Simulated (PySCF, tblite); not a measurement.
# C₂H₁₀AlNS₂: geometry, infrared bands and NMR shifts

Aim: predict the infrared bands and NMR shifts of C₂H₁₀AlNS₂ (`C[S][AlH-]([NH3+])[S]C`).

The runs use tblite 0.8.0 and PySCF 2.14.0, with density-fitted response routines of our own; the level of theory stands in each step. All values are computed, except where a source is named. Atoms count from 0, in the outputs and in this text.

**1. Starting geometry**

16 atoms, charge 0, multiplicity 1; geometry from: force field or distance geometry start.

Bonds of the start (Å): C0–S1 1.81, S1–Al2 2.29, Al2–N3 1.91, Al2–S4 2.25, S4–C5 1.80, C0–H6 1.11, C0–H7 1.12, C0–H8 1.12, Al2–H9 1.61, N3–H10 1.04, N3–H11 1.03, N3–H12 1.06, C5–H13 1.12, C5–H14 1.10, C5–H15 1.12.

**2. Optimising the geometry with GFN2-xTB**

The job: settings as JSON, then the geometry in Å.

```
{"job": {"kind": "relax", "xc": "GFN2-xTB", "basis": "xTB"}, "charge": 0, "multiplicity": 1}
C     -2.991800     0.932400     0.370300
S     -1.450000     0.548600    -0.487700
Al     0.031300    -0.545900     0.867200
N      0.459500    -2.272400     0.161800
S      1.894100     0.658800     1.263100
C      2.630100     1.342900    -0.230300
H     -3.879300     0.473200    -0.107400
H     -2.916800     0.669200     1.453900
H     -3.130900     2.038700     0.272600
H     -0.705400    -0.724800     2.292800
H      1.340200    -2.565800     0.639100
H      0.560100    -2.276200    -0.861200
H     -0.310700    -2.909400     0.518600
H      3.587100     0.853100    -0.535900
H      1.966900     1.381500    -1.105200
H      2.908000     2.405200     0.011900
```

Started as:

```
> OMP_NUM_THREADS=1 python probes_run.py task.json out
```

One launch serves the whole session: the jobs run in the order shown.

Standard output:

```text
step      E/eV     max force
  0    -541.39447    2.869
  1    -541.66268    2.145
  2    -541.82267    1.227
  3    -541.90174    0.700
  4    -541.97924    0.468
  5    -541.99744    0.350
  6    -542.00568    0.230
  7    -542.01212    0.209
  8    -542.01637    0.154
  9    -542.01961    0.170
 10    -542.02390    0.179
 11    -542.03013    0.233
 12    -542.03745    0.326
 13    -542.04459    0.317
 14    -542.05132    0.219
 15    -542.05681    0.184
 16    -542.06076    0.145
 17    -542.06438    0.184
 18    -542.06795    0.192
 19    -542.07145    0.156
 20    -542.07467    0.160
 21    -542.07729    0.123
 22    -542.07963    0.120
 23    -542.08204    0.122
 24    -542.08414    0.112
 25    -542.08578    0.105
 26    -542.08741    0.115
 27    -542.08965    0.147
 28    -542.09258    0.154
 29    -542.09525    0.110
 30    -542.09684    0.086
 31    -542.09781    0.095
 32    -542.09892    0.110
 33    -542.10046    0.111
 34    -542.10215    0.089
 35    -542.10357    0.078
 36    -542.10470    0.085
 37    -542.10577    0.080
 38    -542.10692    0.088
 39    -542.10800    0.087
 40    -542.10892    0.069
 41    -542.10984    0.075
 42    -542.11088    0.096
 43    -542.11201    0.092
 44    -542.11301    0.086
 45    -542.11380    0.082
 46    -542.11460    0.088
 47    -542.11573    0.104
 48    -542.11744    0.135
 49    -542.11961    0.135
 50    -542.12178    0.130
 51    -542.12361    0.078
 52    -542.12479    0.111
 53    -542.12553    0.109
 54    -542.12598    0.054
 55    -542.12621    0.051
 56    -542.12639    0.041
 57    -542.12663    0.053
 58    -542.12701    0.074
 59    -542.12773    0.094
 60    -542.12877    0.131
 61    -542.12978    0.135
 62    -542.13052    0.096
 63    -542.13096    0.043
 64    -542.13118    0.050
 65    -542.13147    0.058
 66    -542.13196    0.057
 67    -542.13267    0.073
 68    -542.13355    0.086
 69    -542.13456    0.086
 70    -542.13582    0.098
 71    -542.13743    0.119
 72    -542.13983    0.168
 73    -542.14076    0.288
 74    -542.14488    0.142
 75    -542.14826    0.113
 76    -542.15180    0.204
 77    -542.15525    0.167
 78    -542.16258    0.212
 79    -542.16532    0.192
 80    -542.16926    0.175
 81    -542.17209    0.140
 82    -542.17663    0.130
 83    -542.17909    0.159
 84    -542.18136    0.146
 85    -542.18252    0.071
 86    -542.18312    0.050
 87    -542.18339    0.044
 88    -542.18354    0.032
 89    -542.18367    0.027
 90    -542.18379    0.029
 91    -542.18393    0.033
 92    -542.18412    0.033
 93    -542.18437    0.050
 94    -542.18469    0.045
 95    -542.18500    0.044
 96    -542.18531    0.041
 97    -542.18564    0.041
 98    -542.18597    0.035
 99    -542.18619    0.025
100    -542.18630    0.028
101    -542.18638    0.026
102    -542.18648    0.027
103    -542.18665    0.024
104    -542.18682    0.031
105    -542.18700    0.037
106    -542.18719    0.044
107    -542.18744    0.043
108    -542.18778    0.042
109    -542.18818    0.046
110    -542.18860    0.038
111    -542.18893    0.031
112    -542.18914    0.030
113    -542.18931    0.029
114    -542.18954    0.031
115    -542.18984    0.035
116    -542.19015    0.042
117    -542.19039    0.037
118    -542.19056    0.032
119    -542.19073    0.031
120    -542.19101    0.041
121    -542.19123    0.035
122    -542.19154    0.044
123    -542.19190    0.039
124    -542.19236    0.050
125    -542.19280    0.046
126    -542.19314    0.065
127    -542.19336    0.050
128    -542.19357    0.032
129    -542.19371    0.026
130    -542.19381    0.025
131    -542.19390    0.020
132    -542.19396    0.022
133    -542.19402    0.025
134    -542.19416    0.034
135    -542.19438    0.058
136    -542.19480    0.078
137    -542.19542    0.081
138    -542.19626    0.060
139    -542.19705    0.058
140    -542.19763    0.055
141    -542.19799    0.048
142    -542.19796    0.092
143    -542.19825    0.026
144    -542.19832    0.014
145    -542.19837    0.015
146    -542.19841    0.022
147    -542.19843    0.018
148    -542.19848    0.017
149    -542.19854    0.012
150    -542.19862    0.015
151    -542.19872    0.018
152    -542.19880    0.016
153    -542.19885    0.013
154    -542.19887    0.021
155    -542.19890    0.015
156    -542.19893    0.015
157    -542.19897    0.019
158    -542.19902    0.029
159    -542.19911    0.034
160    -542.19923    0.039
161    -542.19938    0.031
162    -542.19953    0.021
163    -542.19965    0.016
164    -542.19972    0.016
165    -542.19975    0.013
166    -542.19977    0.008
```

Step by step: (not every step is listed)

```csv
step,energy from step 0 (eV),largest force (eV/Å)
0,0.0000,2.8691
1,-0.2682,2.1454
2,-0.4282,1.2272
3,-0.5073,0.6999
4,-0.5848,0.4682
5,-0.6030,0.3500
6,-0.6112,0.2299
7,-0.6177,0.2094
8,-0.6219,0.1541
23,-0.6876,0.1224
38,-0.7124,0.0880
53,-0.7311,0.1087
68,-0.7391,0.0859
83,-0.7846,0.1594
98,-0.7915,0.0345
113,-0.7948,0.0290
128,-0.7991,0.0316
143,-0.8038,0.0261
158,-0.8046,0.0295
161,-0.8049,0.0307
162,-0.8051,0.0210
163,-0.8052,0.0161
164,-0.8053,0.0162
165,-0.8053,0.0129
166,-0.8053,0.0079
```

Distances of close pairs at the start and the end, largest changes first:

```csv
bond,before (Å),after (Å),change (Å)
Al2–N3,1.914,2.097,+0.183
Al2–H9,1.615,1.542,-0.073
S1–Al2,2.286,2.219,-0.067
N3–H12,1.061,1.018,-0.043
Al2–S4,2.253,2.215,-0.039
C5–H15,1.124,1.086,-0.039
C0–H8,1.119,1.085,-0.034
C5–H13,1.118,1.085,-0.032
```

The final coordinates are the input of the step that follows.

**3. Vibrational analysis with GFN2-xTB**

The job: settings as JSON, then the geometry in Å.

```
{"job": {"kind": "ir", "xc": "GFN2-xTB", "basis": "xTB"}, "charge": 0, "multiplicity": 1}
C     -2.677109     0.586523     0.223683
S     -1.113998     0.926439    -0.656879
Al     0.187040    -0.154561     0.779950
N     -0.032236    -2.208298     0.418323
S      2.382820    -0.096021     0.496418
C      2.618722     1.579149    -0.207364
H     -3.299391    -0.043640    -0.404620
H     -2.478282     0.098704     1.177410
H     -3.173466     1.536505     0.394147
H     -0.381871    -0.188927     2.212698
H      0.733767    -2.623676     0.945765
H      0.104339    -2.459019    -0.561809
H     -0.901169    -2.630492     0.740299
H      3.359766     1.496052    -0.996007
H      1.680208     1.952936    -0.613978
H      2.983262     2.237271     0.575521
```

Standard output:

```text
mode    cm-1     km/mol
  1      33.4     10.08
  2      51.1      9.08
  3      78.9      3.36
  4      88.6     11.53
  5      95.9      1.87
  6     114.3      0.88
  7     124.4      3.06
  8     138.1      2.68
  9     153.7      2.23
 10     184.5      5.08
 11     330.5      3.08
 12     376.5     62.25
 13     399.7     42.32
 14     421.2     20.07
 15     522.9     22.94
 16     555.6    267.34
 17     635.5    544.56
 18     709.5      4.46
 19     718.6     52.10
 20     944.2      2.87
 21     947.1      0.84
 22     950.0      1.22
 23     953.0      0.57
 24    1237.4    310.42
 25    1317.0      4.80
 26    1320.7      3.26
 27    1442.4      2.69
 28    1447.0      1.87
 29    1458.9      2.63
 30    1465.4     18.42
 31    1469.4     25.78
 32    1478.7     48.57
 33    1775.7    265.51
 34    2968.0      5.57
 35    2984.8      2.64
 36    3028.8     12.93
 37    3033.1      8.93
 38    3041.6      6.12
 39    3043.3      5.86
 40    3340.0     49.38
 41    3370.1     46.71
 42    3373.0      8.32
```

Which atoms move in the most intense modes:

```csv
cm⁻¹,km/mol,atoms
376,62.2,"H11 28 %, H12 22 %, Al2 20 %, N3 15 %"
556,267.3,"H9 67 %, Al2 10 %"
636,544.6,"H9 69 %, Al2 17 %"
719,52.1,"C0 53 %, S1 26 %"
1237,310.4,"H10 29 %, H11 29 %, H12 27 %, N3 15 %"
1479,48.6,"H10 53 %, H11 28 %, H12 13 %"
1776,265.5,H9 97 %
3340,49.4,H11 93 %
```

**4. Nuclear shieldings: PBE0/pcSseg-1**

The job, as its differences from that of step 3:

```diff
@@ -1,2 +1,2 @@
-{"job": {"kind": "ir", "xc": "GFN2-xTB", "basis": "xTB"}, "charge": 0, "multiplicity": 1}
+{"job": {"kind": "nmr", "xc": "PBE0", "basis": "pcSseg-1"}, "charge": 0, "multiplicity": 1}
 C     -2.677109     0.586523     0.223683
```

With the program's defaults for keys left out, this is: GIAO PBE0/pcSseg-1 NMR shielding, non-relativistic, gas phase.

Standard output:

```text
coarse grid: 14312 points
cycle   1  E = -1175.2010295010  dE =  1.969e-01  |g| = 3.848e-01  |ddm| = 3.437e+00
cycle   2  E = -1175.2148285217  dE = -1.380e-02  |g| = 3.626e-01  |ddm| = 9.955e-01
cycle   3  E = -1175.2478119294  dE = -3.298e-02  |g| = 4.439e-02  |ddm| = 4.669e-01
cycle   4  E = -1175.2482379060  dE = -4.260e-04  |g| = 1.627e-02  |ddm| = 6.096e-02
cycle   5  E = -1175.2483040317  dE = -6.613e-05  |g| = 4.149e-03  |ddm| = 2.128e-02
cycle   6  E = -1175.2483075229  dE = -3.491e-06  |g| = 1.358e-03  |ddm| = 4.907e-03
final grid: 122512 points
cycle   7  E = -1175.2829665179  dE = -2.663e-05  |g| = 8.705e-03  |ddm| = 2.242e-02
cycle   8  E = -1175.2829551392  dE =  1.138e-05  |g| = 1.117e-02  |ddm| = 1.515e-02
cycle   9  E = -1175.2829835871  dE = -2.845e-05  |g| = 4.218e-04  |ddm| = 8.802e-03
cycle  10  E = -1175.2829836298  dE = -4.271e-08  |g| = 1.123e-04  |ddm| = 6.072e-04
cycle  11  E = -1175.2829836325  dE = -2.667e-09  |g| = 4.772e-05  |ddm| = 1.566e-04
cycle  12  E = -1175.2829836331  dE = -6.253e-10  |g| = 9.842e-06  |ddm| = 5.678e-05
converged SCF energy = -1175.2829836331

GIAO shielding tensors (ppm)
atom      isotropic    diamagn.    paramagn.     s11        s22        s33       span
  0 C      175.489     250.877     -75.388    162.975    170.726    192.765     29.789
  1 S      727.568    1060.723    -333.155    650.511    714.953    817.240    166.729
  2 Al     401.755     796.679    -394.924    337.203    412.323    455.740    118.538
  3 N      227.292     318.192     -90.899    220.800    228.849    232.227     11.427
  4 S      729.795    1060.752    -330.957    665.802    671.743    851.841    186.039
  5 C      174.660     249.812     -75.152    165.737    167.426    190.818     25.081
  6 H       29.657      30.164      -0.507     23.636     27.137     38.199     14.563
  7 H       29.480      31.166      -1.687     23.401     29.594     35.444     12.043
  8 H       29.368      29.235       0.133     22.763     26.781     38.560     15.798
  9 H       27.344      31.081      -3.737     24.444     25.281     32.308      7.864
 10 H       29.870      29.520       0.350     23.038     27.861     38.711     15.674
 11 H       29.598      30.612      -1.014     24.713     25.569     38.513     13.800
 12 H       29.552      29.577      -0.024     23.304     25.573     39.780     16.476
 13 H       29.588      29.483       0.106     23.482     26.846     38.437     14.954
 14 H       29.405      31.571      -2.166     21.326     31.343     35.546     14.219
 15 H       29.449      29.137       0.312     23.431     26.788     38.128     14.698
```

It took 25 s on 1 thread of Arm Neoverse V1, shared host; peak memory 0.79 GiB.

The references, computed at this level on geometries of the same kind, shield at (ppm): ¹H TMS 31.72, ¹³C TMS 186.9, ¹⁵N NH3 267.7, ³³S CS2 504, ²⁷Al AlH4- 490.0. Their shielding less the atom's gives the shift. The references are single molecules in the gas phase, so shifts against H2O, NH3, PH3, H3PO4 or CFCl3 are not on the usual liquid scales and can be off by tens of ppm. Shifts against hydride references such as AlH4− lie on their own scale. Atoms listed in one row are averaged.

```csv
atoms,environment,σ (ppm),δ (ppm)
"C0, C5",methyl carbon bonded to S,175.1,11.9
H9,"hydrogen on an aluminium bonded to N, 2 S",27.34,4.37
"H6, H7, H8, H13, H14, H15",hydrogen on a methyl carbon bonded to S,29.49,2.23
"H10, H11, H12",hydrogen on a donor nitrogen of a Lewis adduct,29.67,2.04
"S1, S4","sulfur bonded to C, Al",729,-225
Al2,"aluminium bonded to N, 2 S, H",401.8,88.2
N3,donor nitrogen of a Lewis adduct,227.3,40.4
```

The run also stored atomic charges by several schemes (e):

```csv
atoms,Mulliken,IAO,Hirshfeld,ESP fit
"C0, C5",-0.39,-0.48,-0.12,-0.09
"S1, S4",-0.44,-0.30,-0.21,-0.47
Al2,0.81,0.62,0.31,0.68
N3,-0.48,-0.62,-0.16,-0.77
```

Mayer bond orders: C0–S1 0.99, S1–Al2 0.90, Al2–N3 0.35, Al2–S4 0.90, S4–C5 1.00.

**5. Results**

```
                                                               quantity                 value
                              strongest single infrared mode (GFN2-xTB)  636 cm⁻¹, 545 km/mol
                                           zero-point energy (GFN2-xTB)         74.5 kcal/mol
¹³C shifts against TMS (PBE0/pcSseg-1, means over atoms taken as alike)              11.9 ppm
 ¹H shifts against TMS (PBE0/pcSseg-1, means over atoms taken as alike)  4.37, 2.23, 2.04 ppm
³³S shifts against CS2 (PBE0/pcSseg-1, means over atoms taken as alike)              -225 ppm
                              ²⁷Al shifts against AlH4- (PBE0/pcSseg-1)              88.2 ppm
                                 ¹⁵N shifts against NH3 (PBE0/pcSseg-1)              40.4 ppm
```

Relaxing lowered the energy by 0.805 eV in 166 steps; the close pair that moved most is Al2–N3, from 1.914 to 2.097 Å. All 42 modes are real, so the xTB geometry is a minimum. The strongest single mode, at 636 cm⁻¹, moves mainly H9. GFN2-xTB is a fitted tight-binding method: band positions and strengths are rough. Its intensities can rank the bands wrongly. At PBE0/pcSseg-1: The largest span, 176 ppm, is at S1, S4, where the paramagnetic term is -332 ppm.
